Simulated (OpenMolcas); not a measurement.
# SiNH4O2 (SMILES N[Si](O)O) at UHF/3-21G

Wanted: an optimisation with harmonic vibrations of SiNH4O2. 

Program for the calculation: OpenMolcas 26.06.

## Step 1: Starting point

SiNH4O2 has 8 atoms, charge 0, and is taken as a doublet. As SMILES, `N[Si](O)O`. Geometry: relaxed at PBE0-D4/def2-TZVP. This is one conformer, not always the lowest. The run starts from this shape.

Bond lengths: N1–Si2 1.700 Å, Si2–O3 1.651 Å, Si2–O4 1.651 Å, N1–H5 1.006 Å, N1–H6 1.006 Å, O3–H7 0.958 Å, O4–H8 0.958 Å. Angles: N1–Si2–O3 104.3°, N1–Si2–O4 104.3°, O3–Si2–O4 116.1°, Si2–N1–H5 120.9°, Si2–N1–H6 120.9°, Si2–O3–H7 115.7°, Si2–O4–H8 115.7°, H5–N1–H6 112.9°.

## Step 2: An optimisation with harmonic vibrations at UHF/3-21G

The input, job.inp:

```
>>> EXPORT MOLCAS_PRINT=2

&GATEWAY
 BasLib=$CurrDir
 Coord
 8
 bohr
 N     -0.94108361     2.39428300     0.24434159
 Si     0.18141371    -0.46033728    -0.71053702
 O      3.10217441    -0.54480804     0.38285851
 O     -1.80752304    -2.52221746     0.52515489
 H      0.13454850     3.95708650     0.12302117
 H     -2.80359768     2.77298412     0.20881474
 H      4.25358453    -1.60248775    -0.53082407
 H     -1.94528407    -4.10259542    -0.34808755
 Basis=3-21G
 Group=NoSym
>>> EXPORT MOLCAS_MAXITER=50
>>> Do While

&SEWARD

&SCF
 UHF
 Spin=2
 PrOrbitals=0

&SLAPAF
>>> EndDo
>>> COPY $Project.Opt.xyz $CurrDir/final.xyz
>>> COPY $Project.slapaf.h5 $CurrDir/final.slapaf.h5

&MCKINLEY
```

The basis set 3-21G is read from a file made from the Basis Set Exchange's data (not shown).

On the command line:

```
$ export MOLCAS_MEM=1860
$ pymolcas job.inp > job.log
```

What it wrote:

```text
--- Start Module: gateway ---
[...]
--- Stop Module: gateway /rc=_RC_ALL_IS_WELL_ ---
[...]
      Basis functions           48
[...]
       Convergence after  13 Iterations
[...]
::    Total SCF energy                               -492.8360171610
[...]
 *              Molecular gradients               *
 **************************************************
  Irreducible representation: a
 ------------------------------------------------------------------------------------------
                              X                       Y                       Z
 ------------------------------------------------------------------------------------------
  N1                1.06758944032799E-02   -2.56516282299248E-02    1.33347266820651E-02
  SI2               4.79552379189202E-03   -1.15396835243948E-02    3.12077507163977E-03
  O3               -1.54177361742320E-02    7.08535659481968E-03    1.96716838331135E-03
  O4                6.22945352376547E-03    1.57813576380228E-02    1.33550025934515E-03
  H5                2.45831290530152E-03    3.46633398863494E-03   -5.99123893880887E-03
  H6               -4.41567126424669E-03    6.64053921421104E-04   -5.78909261973298E-03
  H7               -1.16035022941339E-02    1.28822924638738E-03   -3.72210608632217E-03
  H8                7.27772510841329E-03    8.90598036498647E-03   -4.25573275148983E-03
[...]
       Convergence after   5 Iterations
[...]
::    Total SCF energy                               -492.8436023020
[...]
      Total spin, S                                     0.5028505730
[...]
      Total electronic charge=   41.000000
      Total            charge=   -0.000000
[...]
      Dipole Moment (debye):
      Origin of the operator (angstrom)=    0.0766   -0.1748   -0.0912
                   X=  4.2233E-01               Y= -1.2049E+00               Z= -2.2076E+00           Total=  2.5502E+00
      Quadrupole Moment (debye*angstrom):
[...]
--- Start Module: alaska ---
--- Stop Module: alaska /rc=_RC_ALL_IS_WELL_ ---
--- Start Module: slapaf ---
[...]
     Frequency:      i110.38    201.11    290.59    309.71    326.98    410.42
[...]
     Frequency:       591.26    753.89    791.16    853.23    907.84   1026.16
[...]
        Frequency:         3751.22 cm-1
      ---------------------------------
[...]
        Frequency:         3860.56 cm-1
      ---------------------------------
[...]
        Frequency:         3984.78 cm-1
      ---------------------------------
[...]
        Frequency:         3987.28 cm-1
      ---------------------------------
[...]
--- Stop Module: slapaf /rc=_RC_ALL_IS_WELL_ ---
[...]
```

Run time: 99 s. Hardware: 1 thread of Intel Xeon Platinum 8375C at 2.90GHz (Ice Lake), shared host; peak memory 0.39 GiB.

## Step 3: Summary of results

Level: UHF/3-21G.

| quantity | value |
| --- | --- |
| total energy | -492.84360 Eh |
| dipole moment | 2.55 D |
| HOMO energy (highest over α and β) | -8.01 eV |
| LUMO energy (lowest over α and β) | 2.27 eV |
| ⟨S²⟩ | 0.756 |
| lowest harmonic wavenumber | 110i cm⁻¹ (imaginary) |
| highest harmonic wavenumber | 3987 cm⁻¹ |

What this shows: At the final geometry: Bond lengths: N1–Si2 1.721 Å, Si2–O3 1.672 Å, Si2–O4 1.672 Å, N1–H5 0.999 Å, N1–H6 0.999 Å, O3–H7 0.959 Å, O4–H8 0.959 Å. Angles: N1–Si2–O3 106.1°, N1–Si2–O4 106.1°, O3–Si2–O4 114.3°, Si2–N1–H5 122.5°, Si2–N1–H6 122.5°, Si2–O3–H7 125.2°, Si2–O4–H8 125.2°, H5–N1–H6 114.4°. 1 mode is imaginary (lowest 110i cm⁻¹): a first-order saddle point.
